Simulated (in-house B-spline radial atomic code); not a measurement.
# At¹²⁺: density, ELF and screening along the radius

How do the shells of At¹²⁺ show in real space, and how much do the settings move them?

The numbers are computed with in-house B-spline radial atomic code version 1 (several methods, spin-polarised, as named in each step; spherical all-electron atom at the radial basis limit), except any that are marked as measured or tabulated.

**1. The system**

```
element       : astatine (Z = 85)
charge        : +12
electrons     : 73
configuration : [Xe] 4f14 5d5
nucleus       : point (non-relativistic runs) or finite (X2C runs)
```

Outer shells as boxes (Hund's rule):

[Xe] 4f14 5d5
```
[Xe] core
4f [↑↓][↑↓][↑↓][↑↓][↑↓][↑↓][↑↓]
5d [↑ ][↑ ][↑ ][↑ ][↑ ]
```

Where spins are not typed, each open shell is filled with up spins first.

**2. LC-ωPBE, X2C, [Xe] 4f14 5d5**

Settings of the run:

```ini
Z = 85
electrons = 73.0
configuration = [Xe] 4f14 5d5
hamiltonian = x2c
method = lc_wpbe
spin_polarised = True
nucleus = fermi
rms_radius = 5.539118752509976
mass_number = 210
atomic_mass = 209.987147423
speed_of_light = 137.035999084
```

On the command line:

```bash
python run_scf.py task.json out
```

task.json lists these runs, among others, and the program works through them in turn.

Main fields of the result record, rounded:

```text
status: converged
scf [iteration, energy, orbital gradient]:
  - [1, -22811.4724101, 1.27]
  - [2, -22823.9416789, 0.74]
  - [3, -22830.6234665, 0.137]
  - [4, -22830.7852163, 0.0418]
  - [5, -22830.7974648, 0.0102]
  - [6, -22830.7982692, 0.00449]
  - [7, -22830.7984796, 9.66e-05]
  - [8, -22830.7984797, 1.33e-05]
  - [9, -22830.7984797, 1.34e-06]
  - [10, -22830.7984797, 4.11e-08]
energy [hartree]: {"total": -22830.7984797, "kinetic": 26961.8906871, "nuclear": -57553.4551195, "coulomb": 8174.34016079, "exact_exchange": -16.2969418476, "xc": -397.277266157}
orbitals [hartree, bohr; first row names the columns]:
  - ["name", "occ", "eps", "<r>", "<r^2>", "<1/r>", "r_max"]
  - ["1s up", 1.0, -3517.4624, 0.014396, 0.00029559, 121.22, 0.0082659]
  - ["1s down", 1.0, -3517.4628, 0.014396, 0.00029559, 121.22, 0.0082659]
  - ["2s up", 1.0, -644.13624, 0.063369, 0.0048255, 28.7, 0.054123]
  - ["2s down", 1.0, -644.10327, 0.063368, 0.0048253, 28.701, 0.054122]
  - ["2p up", 3.0, -552.3404, 0.058097, 0.0041483, 22.304, 0.044797]
  - ["2p down", 3.0, -552.31356, 0.058095, 0.0041482, 22.305, 0.044795]
  - ["3s up", 1.0, -163.21235, 0.16526, 0.0314, 10.235, 0.15342]
  - ["3s down", 1.0, -163.20001, 0.16526, 0.031397, 10.235, 0.15342]
  - ["3p up", 3.0, -137.01115, 0.16742, 0.032629, 8.5602, 0.15369]
  - ["3p down", 3.0, -136.99721, 0.16741, 0.032625, 8.5603, 0.15369]
  - ["3d up", 5.0, -110.06072, 0.15271, 0.027287, 7.8474, 0.12556]
  - ["3d down", 5.0, -110.03631, 0.15271, 0.027287, 7.8471, 0.12557]
  - ["4s up", 1.0, -44.465118, 0.36288, 0.14877, 4.2889, 0.34386]
  - ["4s down", 1.0, -44.436573, 0.36294, 0.1488, 4.287, 0.34394]
  - ["4p up", 3.0, -35.81224, 0.38662, 0.16995, 3.6773, 0.36273]
  - ["4p down", 3.0, -35.786118, 0.3866, 0.16989, 3.6762, 0.36283]
  - ["4d up", 5.0, -25.778037, 0.40551, 0.1896, 3.2711, 0.36843]
  - ["4d down", 5.0, -25.746866, 0.40528, 0.18929, 3.2715, 0.36858]
  - ["5s up", 1.0, -14.452803, 0.77337, 0.667, 1.8371, 0.73229]
  - ["5s down", 1.0, -14.267374, 0.76943, 0.66085, 1.8529, 0.72847]
  - ["5p up", 3.0, -11.826486, 0.85637, 0.81968, 1.5801, 0.80558]
  - ["5p down", 3.0, -11.59321, 0.85272, 0.8138, 1.592, 0.80085]
  - ["4f up", 7.0, -14.989332, 0.41505, 0.20385, 2.8955, 0.32698]
  - ["4f down", 7.0, -14.950392, 0.41371, 0.2022, 2.901, 0.32701]
  - ["5d up", 5.0, -8.6555167, 0.99021, 1.1022, 1.3261, 0.91646]
sum_r [bohr^k]: {"-1": 707.7341, "1": 27.88817, "2": 18.35976}
radius_at_0.001 [bohr]: 2.198
radius_enclosing_fraction [bohr]: {"0.5": 0.3043, "0.9": 0.8601, "0.99": 1.415}
slater [hartree]:
  F0(5p up,5p up): 1.0476
  F2(5p up,5p up): 0.56945
  F0(5p up,5p down): 1.0499
  F2(5p up,5p down): 0.56972
  F0(5p up,5d up): 0.96731
  F2(5p up,5d up): 0.51109
  G1(5p up,5d up): 0.63474
  G3(5p up,5d up): 0.40268
  F0(5p down,5p down): 1.0521
  F2(5p down,5p down): 0.57004
  F0(5p down,5d up): 0.96888
  F2(5p down,5d up): 0.51039
  F0(5d up,5d up): 0.90641
  F2(5d up,5d up): 0.48731
  F4(5d up,5d up): 0.33421
```

It took 0.82 s on 1 thread, shared host.

radius_at_0.001 is where the density falls to 0.001 electrons per bohr³.

The record's radial tables, every 2nd point:

```
r (bohr)  4πr²n (1/bohr)      ELF  screened charge r·V (e)  reduced gradient s  4πr²(n↑−n↓)
 0.00273           70.55   0.9987                    83.15              0.7279    -0.001321
 0.00410           96.80   0.9967                    82.29              0.6850    -0.001760
 0.00617           119.2   0.9876                    81.08              0.6917    -0.002090
 0.00929           126.0   0.9300                    79.40              0.7406    -0.002170
  0.0140           113.6   0.6171                    77.10              0.7589    -0.001641
  0.0210           106.1   0.3182                    74.02              0.5181     0.004810
  0.0316           135.5   0.5526                    69.82              0.2812      0.05482
  0.0476           162.9   0.7395                    64.38              0.3915       0.2814
  0.0716           132.8   0.4167                    57.75              0.4569       0.7945
   0.108           142.1   0.5261                    49.74              0.2032       0.9179
   0.162           136.1   0.6602                    40.97              0.4233      0.01368
   0.244           88.87   0.3151                    31.98              0.2358        1.153
   0.367           101.6   0.7173                    23.35              0.3093        1.438
   0.552           44.43   0.3703                    17.32              0.5759       0.4802
   0.830           24.42   0.6356                    13.68              0.4598        6.655
    1.25           7.157   0.5567                    12.20               1.265        3.939
    1.88          0.3516  0.03644                    12.01               5.187       0.2813
    2.83        0.001399  0.00005                    12.00               46.46     0.001328
```

**3. LDA (VWN5), non-rel., [Xe] 4f13 5d5 6s1**

Settings of the run:

```ini
Z = 85
electrons = 73.0
configuration = [Xe] 4f13 5d5 6s1
hamiltonian = nr
method = lda,vwn
spin_polarised = True
```

Results of the run:

```text
status: converged
iterations: 9
energy [hartree]: {"total": -21208.8591495, "kinetic": 21202.7878808, "nuclear": -49813.5234712, "coulomb": 7767.55415461, "xc": -365.67771375}
orbitals [hartree, bohr; first row names the columns]:
  - ["name", "occ", "eps", "<r>"]
  - ["1s up", 1.0, -3136.1644, 0.01781]
  - ["1s down", 1.0, -3136.1598, 0.01781]
  - ["2s up", 1.0, -540.66531, 0.074776]
  - ["2s down", 1.0, -540.62335, 0.074775]
  - ["2p up", 3.0, -521.88146, 0.063107]
  - ["2p down", 3.0, -521.84766, 0.063106]
  - ["3s up", 1.0, -137.85551, 0.18746]
  - ["3s down", 1.0, -137.78724, 0.18743]
  - ["3p up", 3.0, -128.81805, 0.17813]
  - ["3p down", 3.0, -128.75434, 0.1781]
  - ["3d up", 5.0, -111.89835, 0.15492]
  - ["3d down", 5.0, -111.83919, 0.15489]
  - ["4s up", 1.0, -38.300361, 0.40494]
  - ["4s down", 1.0, -38.213579, 0.40487]
  - ["4p up", 3.0, -34.2661, 0.40595]
  - ["4p down", 3.0, -34.177455, 0.40585]
  - ["4d up", 5.0, -26.783704, 0.40587]
  - ["4d down", 5.0, -26.689256, 0.40569]
  - ["5s up", 1.0, -13.074848, 0.83897]
  - ["5s down", 1.0, -12.867042, 0.8376]
  - ["5p up", 3.0, -11.553914, 0.8752]
  - ["5p down", 3.0, -11.342931, 0.87407]
  - ["4f up", 7.0, -16.566122, 0.40126]
  - ["4f down", 6.0, -16.464096, 0.4007]
  - ["5d up", 5.0, -8.903484, 0.96584]
  - ["6s up", 1.0, -6.2193125, 1.566]
sum_r [bohr^k]: {"-1": 586.0415, "1": 29.39195, "2": 21.11059}
```

Run time: 0.13 s. Hardware: 1 thread, shared host.

Fields along the radius, from the same record (one point in 4):

```
r (bohr)  4πr²n (1/bohr)     ELF  screened charge r·V (e)  reduced gradient s  4πr²(n↑−n↓)
 0.00307           31.05  0.9984                    83.22              0.4278     0.006738
 0.00722           85.48  0.9894                    80.96              0.5292      0.01628
  0.0170           106.5  0.6540                    76.37              0.6842     0.006122
  0.0400           136.6  0.5993                    67.65              0.2696       0.1714
  0.0941           130.1  0.3786                    53.35              0.3153        1.185
   0.221           94.99  0.3367                    34.87              0.4081        2.580
   0.521           50.99  0.4463                    18.65              0.6125        1.654
    1.23           8.651  0.5080                    12.44               1.066        4.441
    2.88         0.02530  0.3241                    12.00               12.99      0.02524
```

**4. PBE, non-rel., [Xe] 4f13 5d5 6f1**

Settings of the run:

```ini
Z = 85
electrons = 73.0
configuration = [Xe] 4f13 5d5 6f1
hamiltonian = nr
method = pbe,pbe
spin_polarised = True
```

Results of the run:

```text
status: converged
iterations: 9
energy [hartree]: {"total": -21215.3396237, "kinetic": 21211.1019833, "nuclear": -49808.0159447, "coulomb": 7756.38273412, "xc": -374.808396494}
orbitals [hartree, bohr; first row names the columns]:
  - ["name", "occ", "eps", "<r>"]
  - ["1s up", 1.0, -3138.3771, 0.017801]
  - ["1s down", 1.0, -3138.3767, 0.017801]
  - ["2s up", 1.0, -541.09989, 0.074745]
  - ["2s down", 1.0, -541.05856, 0.074744]
  - ["2p up", 3.0, -522.16798, 0.063095]
  - ["2p down", 3.0, -522.1367, 0.063093]
  - ["3s up", 1.0, -138.0736, 0.18735]
  - ["3s down", 1.0, -138.00788, 0.18731]
  - ["3p up", 3.0, -128.99584, 0.17807]
  - ["3p down", 3.0, -128.93506, 0.17802]
  - ["3d up", 5.0, -112.05808, 0.15488]
  - ["3d down", 5.0, -112.00062, 0.15485]
  - ["4s up", 1.0, -38.504958, 0.40445]
  - ["4s down", 1.0, -38.42625, 0.40445]
  - ["4p up", 3.0, -34.451066, 0.40555]
  - ["4p down", 3.0, -34.369771, 0.40553]
  - ["4d up", 5.0, -26.948274, 0.40559]
  - ["4d down", 5.0, -26.85899, 0.40549]
  - ["5s up", 1.0, -13.23592, 0.83844]
  - ["5s down", 1.0, -13.005475, 0.83695]
  - ["5p up", 3.0, -11.70965, 0.87403]
  - ["5p down", 3.0, -11.475446, 0.87329]
  - ["4f up", 7.0, -16.712485, 0.40114]
  - ["4f down", 6.0, -16.613038, 0.40061]
  - ["5d up", 5.0, -9.0482817, 0.96194]
  - ["6f up", 1.0, -3.5006479, 2.268]
sum_r [bohr^k]: {"-1": 585.9767, "1": 30.05955, "2": 24.09845}
```

It took 0.14 s on 1 thread, shared host.

The record's radial tables, every 4th point:

```
r (bohr)  4πr²n (1/bohr)       ELF  screened charge r·V (e)  reduced gradient s  4πr²(n↑−n↓)
 0.00337           35.59    0.9982                    83.05              0.4349   -0.0004503
 0.00819           93.75    0.9836                    80.47              0.5536    -0.001173
  0.0199           102.9    0.4759                    75.14              0.6490     0.003451
  0.0483           152.1    0.7030                    64.98              0.3179       0.2761
   0.117           140.7    0.5224                    48.84              0.2233        1.175
   0.285           94.63    0.4537                    29.30              0.1647        4.845
   0.692           28.14    0.3364                    15.74              0.4019        5.038
    1.68           1.114   0.01253                    12.27               2.370       0.7880
    4.08         0.02668  0.001025                    12.00               10.63      0.02668
```

**5. PBE, X2C, [Xe] 4f13 5d6**

Settings of the run:

```ini
Z = 85
electrons = 73.0
configuration = [Xe] 4f13 5d6
hamiltonian = x2c
method = pbe,pbe
spin_polarised = True
nucleus = fermi
rms_radius = 5.539118752509976
mass_number = 210
atomic_mass = 209.987147423
speed_of_light = 137.035999084
```

Results of the run:

```text
status: converged
iterations: 9
energy [hartree]: {"total": -22824.3426366, "kinetic": 26956.552949, "nuclear": -57499.6777743, "coulomb": 8131.43254314, "xc": -412.650354401}
orbitals [hartree, bohr; first row names the columns]:
  - ["name", "occ", "eps", "<r>"]
  - ["1s up", 1.0, -3517.8116, 0.014397]
  - ["1s down", 1.0, -3517.8116, 0.014397]
  - ["2s up", 1.0, -644.62169, 0.063376]
  - ["2s down", 1.0, -644.59328, 0.063375]
  - ["2p up", 3.0, -552.86377, 0.0581]
  - ["2p down", 3.0, -552.84032, 0.058098]
  - ["3s up", 1.0, -163.80092, 0.16529]
  - ["3s down", 1.0, -163.75441, 0.16527]
  - ["3p up", 3.0, -137.6129, 0.16744]
  - ["3p down", 3.0, -137.56428, 0.16741]
  - ["3d up", 5.0, -110.65702, 0.15273]
  - ["3d down", 5.0, -110.60869, 0.1527]
  - ["4s up", 1.0, -44.91381, 0.362]
  - ["4s down", 1.0, -44.833772, 0.3621]
  - ["4p up", 3.0, -36.233758, 0.38528]
  - ["4p down", 3.0, -36.157979, 0.38535]
  - ["4d up", 5.0, -26.180205, 0.40316]
  - ["4d down", 5.0, -26.101817, 0.40313]
  - ["5s up", 1.0, -14.458979, 0.76498]
  - ["5s down", 1.0, -14.302096, 0.76291]
  - ["5p up", 3.0, -11.783384, 0.84598]
  - ["5p down", 3.0, -11.61052, 0.84465]
  - ["4f up", 7.0, -15.40507, 0.40928]
  - ["4f down", 6.0, -15.318602, 0.40887]
  - ["5d up", 5.0, -8.5808626, 0.97708]
  - ["5d down", 1.0, -8.4027588, 0.97941]
sum_r [bohr^k]: {"-1": 707.0986, "1": 28.21657, "2": 18.86148}
```

Wall time 0.19 s (1 thread, shared host).

The record's radial tables, every 4th point:

```
r (bohr)  4πr²n (1/bohr)      ELF  screened charge r·V (e)  reduced gradient s  4πr²(n↑−n↓)
 0.00272           70.31   0.9988                    83.16              0.7285   -0.0009437
 0.00615           119.0   0.9878                    81.09              0.6913    -0.001483
  0.0139           113.9   0.6252                    77.16              0.7599   -0.0009147
  0.0314           134.9   0.5467                    69.91              0.2815      0.04573
  0.0711           133.6   0.4232                    57.93              0.4588       0.6729
   0.161           136.7   0.6651                    41.24              0.4224       0.8716
   0.364           100.7   0.7177                    23.76              0.3094        3.800
   0.822           25.83   0.6450                    13.84              0.4309        5.596
    1.86          0.4110  0.03135                    12.01               4.892       0.2211
```

**6. Hartree-Fock, X2C, [Xe] 4f13 5d5 6d1**

Settings: those of step 5 with these lines changed.

```diff
@@ -2,5 +2,5 @@
 electrons = 73.0
-configuration = [Xe] 4f13 5d6
+configuration = [Xe] 4f13 5d5 6d1
 hamiltonian = x2c
-method = pbe,pbe
+method = hf
 spin_polarised = True
```

Results of the run:

```text
status: converged
iterations: 10
energy [hartree]: {"total": -22814.3330175, "kinetic": 26940.9397395, "nuclear": -57453.2626637, "coulomb": 8102.82398466, "exact_exchange": -404.834077955}
orbitals [hartree, bohr; first row names the columns]:
  - ["name", "occ", "eps", "<r>"]
  - ["1s up", 1.0, -3546.8323, 0.014392]
  - ["1s down", 1.0, -3546.8323, 0.014392]
  - ["2s up", 1.0, -656.36309, 0.063329]
  - ["2s down", 1.0, -656.2885, 0.063326]
  - ["2p up", 3.0, -562.80104, 0.058114]
  - ["2p down", 3.0, -562.72189, 0.058109]
  - ["3s up", 1.0, -169.76983, 0.16501]
  - ["3s down", 1.0, -169.6731, 0.16494]
  - ["3p up", 3.0, -142.71583, 0.16727]
  - ["3p down", 3.0, -142.60272, 0.16718]
  - ["3d up", 5.0, -114.80751, 0.15279]
  - ["3d down", 5.0, -114.65174, 0.15274]
  - ["4s up", 1.0, -48.18376, 0.36153]
  - ["4s down", 1.0, -47.974394, 0.36179]
  - ["4p up", 3.0, -39.088034, 0.38401]
  - ["4p down", 3.0, -38.872101, 0.38429]
  - ["4d up", 5.0, -28.449311, 0.4014]
  - ["4d down", 5.0, -28.157032, 0.40245]
  - ["5s up", 1.0, -15.886082, 0.76943]
  - ["5s down", 1.0, -15.383566, 0.76414]
  - ["5p up", 3.0, -12.992146, 0.84386]
  - ["5p down", 3.0, -12.345925, 0.8418]
  - ["4f up", 7.0, -16.923429, 0.40796]
  - ["4f down", 6.0, -16.752067, 0.40676]
  - ["5d up", 5.0, -9.3412593, 0.96553]
  - ["6d up", 1.0, -4.7264278, 1.9136]
sum_r [bohr^k]: {"-1": 706.5045, "1": 29.04062, "2": 21.62031}
```

Wall time 0.53 s (1 thread, shared host).

Fields along the radius, from the same record (one point in 4):

```
r (bohr)  4πr²n (1/bohr)       ELF  screened charge r·V (e)  reduced gradient s  4πr²(n↑−n↓)
 0.00323           81.20    0.9982                    82.83              0.7030    -0.002318
 0.00773           125.6    0.9695                    80.23              0.7146    -0.003021
  0.0185           105.4    0.3550                    75.11              0.6279     0.002128
  0.0443           162.6    0.7425                    65.47              0.3602       0.2525
   0.106           140.7    0.5063                    50.26              0.2032        1.243
   0.254           89.36    0.3495                    31.39              0.1924        3.919
   0.607           35.16    0.3090                    16.73              0.5092        2.914
    1.45           3.041    0.1096                    12.29               1.683        2.098
    3.48         0.02422  0.002897                    12.00               11.93      0.02422
```

**7. Results**

| run | total energy (hartree) | highest level (eV) | radius holding 50 / 90 / 99 % (bohr) | radius at n = 0.001 (bohr) | ELF minima on the full grid (bohr) |
| --- | --- | --- | --- | --- | --- |
| LC-ωPBE, X2C, [Xe] 4f14 5d5 | -22830.7985 | -235.53 | 0.304 / 0.860 / 1.42 | 2.20 | 0.021, 0.088, 0.24, 0.55 |
| LDA (VWN5), non-rel., [Xe] 4f13 5d5 6s1 | -21208.8591 | -169.24 | 0.311 / 0.909 / 1.61 | 2.59 | 0.026, 0.094, 0.22, 0.65, 1.9 |
| PBE, non-rel., [Xe] 4f13 5d5 6f1 | -21215.3396 | -95.257 | 0.311 / 0.910 / 2.00 | 3.41 | 0.025, 0.094, 0.23, 0.69, 1.7 |
| PBE, X2C, [Xe] 4f13 5d6 | -22824.3426 | -228.65 | 0.305 / 0.877 / 1.42 | 2.20 | 0.021, 0.087, 0.24, 0.55 |
| Hartree-Fock, X2C, [Xe] 4f13 5d5 6d1 | -22814.3330 | -128.61 | 0.305 / 0.885 / 1.77 | 3.00 | 0.023, 0.085, 0.20, 0.61, 1.8 |

What this shows: In the first run ELF has 4 minima on the grid, which mark the borders between shells. On the record's full grid the screened charge (r times the electrostatic potential) falls from 84.8 near the nucleus to 12.00 at 3.5 bohr; far out it tends to the net charge, 12. The radius that holds 99 % of the electrons runs from 1.42 bohr (LC-ωPBE, X2C, [Xe] 4f14 5d5) to 2.00 bohr (PBE, non-rel., [Xe] 4f13 5d5 6f1). The grid is coarse (about 23 % a step), so the places of minima are rough. For X2C runs ELF uses the non-relativistic kinetic energy density, and the fields carry no picture-change correction.
